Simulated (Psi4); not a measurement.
# SnH2O2 (SMILES [OH][Sn][OH]): MP2/def2-QZVPD (density fitting, core potential, density fitting for correlation, sweep point 6)

What is the vertical ionisation energy of SnH2O2 at MP2/def2-QZVPD (density fitting, core potential, density fitting for correlation, sweep point 6)? The job is set up through a Python script.

The calculation is run with Psi4 1.11.

**1. The structure to begin with**

SnH2O2: 5 atoms, total charge 0, spin state singlet. SMILES: `[OH][Sn][OH]`. The coordinates come from a PBE0-D4/def2-TZVP relaxation. This is one conformer, not always the lowest.

Bond lengths: O1–Sn2 1.987 Å, Sn2–O3 1.966 Å, O1–H4 0.960 Å, O3–H5 0.964 Å. Angles: O1–Sn2–O3 91.9°, Sn2–O1–H4 116.9°, Sn2–O3–H5 111.9°.

**2. A single-point energy at MP2/def2-QZVPD (density fitting, core potential, density fitting for correlation, sweep point 6)**

Contents of run.py:

```python
import psi4

psi4.set_memory('1600 MB')
psi4.set_num_threads(1)
psi4.set_output_file('output.dat', False)

mol = psi4.geometry("""
0 1
O     -0.984300     0.177800    -0.613800
Sn    -0.153700    -0.943900     0.800900
O      1.561800     0.002900     0.636100
H     -1.901200    -0.005600    -0.831400
H      1.527200     0.695100    -0.033300
units angstrom
symmetry c1
""")

psi4.set_options({
    'basis': 'def2-QZVPD',
    'reference': 'rhf',
    'puream': True,
    'scf_type': 'df',
    'num_frozen_docc': 6,
})

e, wfn = psi4.energy("mp2", molecule=mol, return_wfn=True)
print(f'mp2 energy: {e:.10f} Eh')
```

Command:

```console
$ python run.py
```

output.dat:

```text
[...]
    !!!  WARNING: ECP capability is in beta. Please check occupations closely.  !!!
[...]
  Running in c1 symmetry.
[...]
  Nuclear repulsion =  127.037901285481269
[...]
  Multiplicity = 1
[...]
  Nalpha       = 20
  Nbeta        = 20
[...]
    Number of basis functions: 286
[...]
   @DF-RHF iter   1:  -364.05664307589143   -2.02114e+00   3.17995e-03 ADIIS/DIIS
[...]
   @DF-RHF iter  12:  -364.37659147965547   -6.84395e-11   5.29460e-09 DIIS
[...]
    Orbital Energies [Eh]
    ---------------------
    Doubly Occupied:
       1A    -20.534457     2A    -20.527977     3A     -5.871031
       4A     -4.064227     5A     -4.057620     6A     -4.054279
       7A     -1.360500     8A     -1.349681     9A     -1.329466
      10A     -1.325160    11A     -1.318318    12A     -1.276923
      13A     -1.240888    14A     -0.679505    15A     -0.638555
      16A     -0.545002    17A     -0.493145    18A     -0.493063
      19A     -0.467825    20A     -0.368499
[...]
  @DF-RHF Final Energy:  -364.37659147965547
   => Energetics <=
    Nuclear Repulsion Energy =            127.0379012854812686
    One-Electron Energy =                -838.8367420769724276
    Two-Electron Energy =                 347.4222493118356283
    Total Energy =                       -364.3765914796554739
[...]
 Multipole Moments:
 ------------------------------------------------------------------------------------
     Multipole            Electronic (a.u.)      Nuclear  (a.u.)        Total (a.u.)
 ------------------------------------------------------------------------------------
 L = 1.  Multiply by 2.5417464519 to convert [e a0] to [Debye]
 Dipole X            :         -7.2488408            6.3334203           -0.9154206
 Dipole Y            :        -19.1754967           18.6165279           -0.5589688
 Dipole Z            :         15.0492759          -14.9107793            0.1384966
 Magnitude           :                                                    1.0814907
[...]
```

Standard output:

```text
mp2 energy: -365.4331756305 Eh
```

Run time: 18 s. Hardware: 1 thread of Intel Xeon Platinum 8259CL at 2.50GHz (Skylake/Cascade Lake), shared host; peak memory 0.69 GiB.

**3. The doublet cation**

Contents of run.py:

```python
import psi4

psi4.set_memory(1600000000)
psi4.set_num_threads(1)
psi4.core.set_output_file('output.dat', False)

molecule = psi4.geometry("""
1 2
O     -0.984300     0.177800    -0.613800
Sn    -0.153700    -0.943900     0.800900
O      1.561800     0.002900     0.636100
H     -1.901200    -0.005600    -0.831400
H      1.527200     0.695100    -0.033300
symmetry c1
""")

psi4.set_options({
    'reference': 'uhf',
    'puream': True,
    'scf_type': 'df',
    'num_frozen_docc': 6,
    'maxiter': 150,
})

E = psi4.energy('mp2/def2-QZVPD', molecule=molecule)
print(f'mp2/def2-QZVPD energy: {E:.10f} Eh')
```

Command:

```console
$ python run.py
```

output.dat:

```text
[...]
    !!!  WARNING: ECP capability is in beta. Please check occupations closely.  !!!
[...]
  Running in c1 symmetry.
[...]
  Nuclear repulsion =  127.037901285481269
[...]
  Multiplicity = 2
[...]
  Nalpha       = 20
  Nbeta        = 19
[...]
    Number of basis functions: 286
[...]
   @DF-UHF iter   1:  -363.75968567828443   -1.72418e+00   2.91841e-03 ADIIS/DIIS
[...]
   @DF-UHF iter  24:  -364.04545097552005   -8.16271e-11   5.57345e-09 DIIS
[...]
   @S^2 Observed:                8.392161874E-01
[...]
    Orbital Energies [Eh]
    ---------------------
    Alpha Occupied:
       1A    -20.868275     2A    -20.748513     3A     -6.150606
       4A     -4.342512     5A     -4.338999     6A     -4.331771
       7A     -1.664448     8A     -1.618539     9A     -1.608150
      10A     -1.602261    11A     -1.597974    12A     -1.580060
      13A     -1.479722    14A     -0.973515    15A     -0.898773
      16A     -0.859036    17A     -0.805132    18A     -0.737492
      19A     -0.686761    20A     -0.653679
    Alpha Virtual:
      21A     -0.202917    22A     -0.142694    23A     -0.102330
      24A     -0.091187    25A     -0.055137    26A     -0.041000
[...]
  @DF-UHF Final Energy:  -364.04545097552005
   => Energetics <=
    Nuclear Repulsion Energy =            127.0379012854812686
    One-Electron Energy =                -828.2097690957115219
    Two-Electron Energy =                 337.1264168347101418
    Total Energy =                       -364.0454509755200547
  UHF NO Occupations:
  HONO-2 :   18  A 1.9991711
  HONO-1 :   19  A 1.9572295
[...]
 Multipole Moments:
 ------------------------------------------------------------------------------------
     Multipole            Electronic (a.u.)      Nuclear  (a.u.)        Total (a.u.)
 ------------------------------------------------------------------------------------
 L = 1.  Multiply by 2.5417464519 to convert [e a0] to [Debye]
 Dipole X            :         -7.7823419            6.3334203           -1.4489216
 Dipole Y            :        -19.0633384           18.6165279           -0.4468106
 Dipole Z            :         14.7159004          -14.9107793           -0.1948789
 Magnitude           :                                                    1.5287221
[...]
```

On the terminal:

```text
mp2/def2-QZVPD energy: -365.0507925250 Eh
```

Run time: 18 s. Hardware: 1 thread of Intel Xeon Platinum 8259CL at 2.50GHz (Skylake/Cascade Lake), shared host; peak memory 0.69 GiB.

**4. What came out**

At MP2/def2-QZVPD (density fitting, core potential, density fitting for correlation, sweep point 6), 6 core orbitals frozen:

```
                                                                  quantity          value
                                              singlet SnH2O2: total energy  -365.43318 Eh
                       singlet SnH2O2: HOMO energy (Hartree–Fock orbitals)      -10.03 eV
                       singlet SnH2O2: LUMO energy (Hartree–Fock orbitals)        0.43 eV
                     singlet SnH2O2: HOMO–LUMO gap (Hartree–Fock orbitals)       10.46 eV
               singlet SnH2O2: correlation energy (6 core orbitals frozen)    -1056.6 mEh
                                              doublet cation: total energy  -365.05079 Eh
doublet cation: HOMO energy (Hartree–Fock orbitals) (highest over α and β)      -17.61 eV
 doublet cation: LUMO energy (Hartree–Fock orbitals) (lowest over α and β)       -7.74 eV
               doublet cation: correlation energy (6 core orbitals frozen)    -1005.3 mEh
                         doublet cation: ⟨S²⟩ of the reference determinant          0.839
                        vertical ionisation energy (to the doublet cation)      10.405 eV
```

**Reading.** Removing an electron at fixed nuclei costs 10.41 eV (1004 kJ/mol).
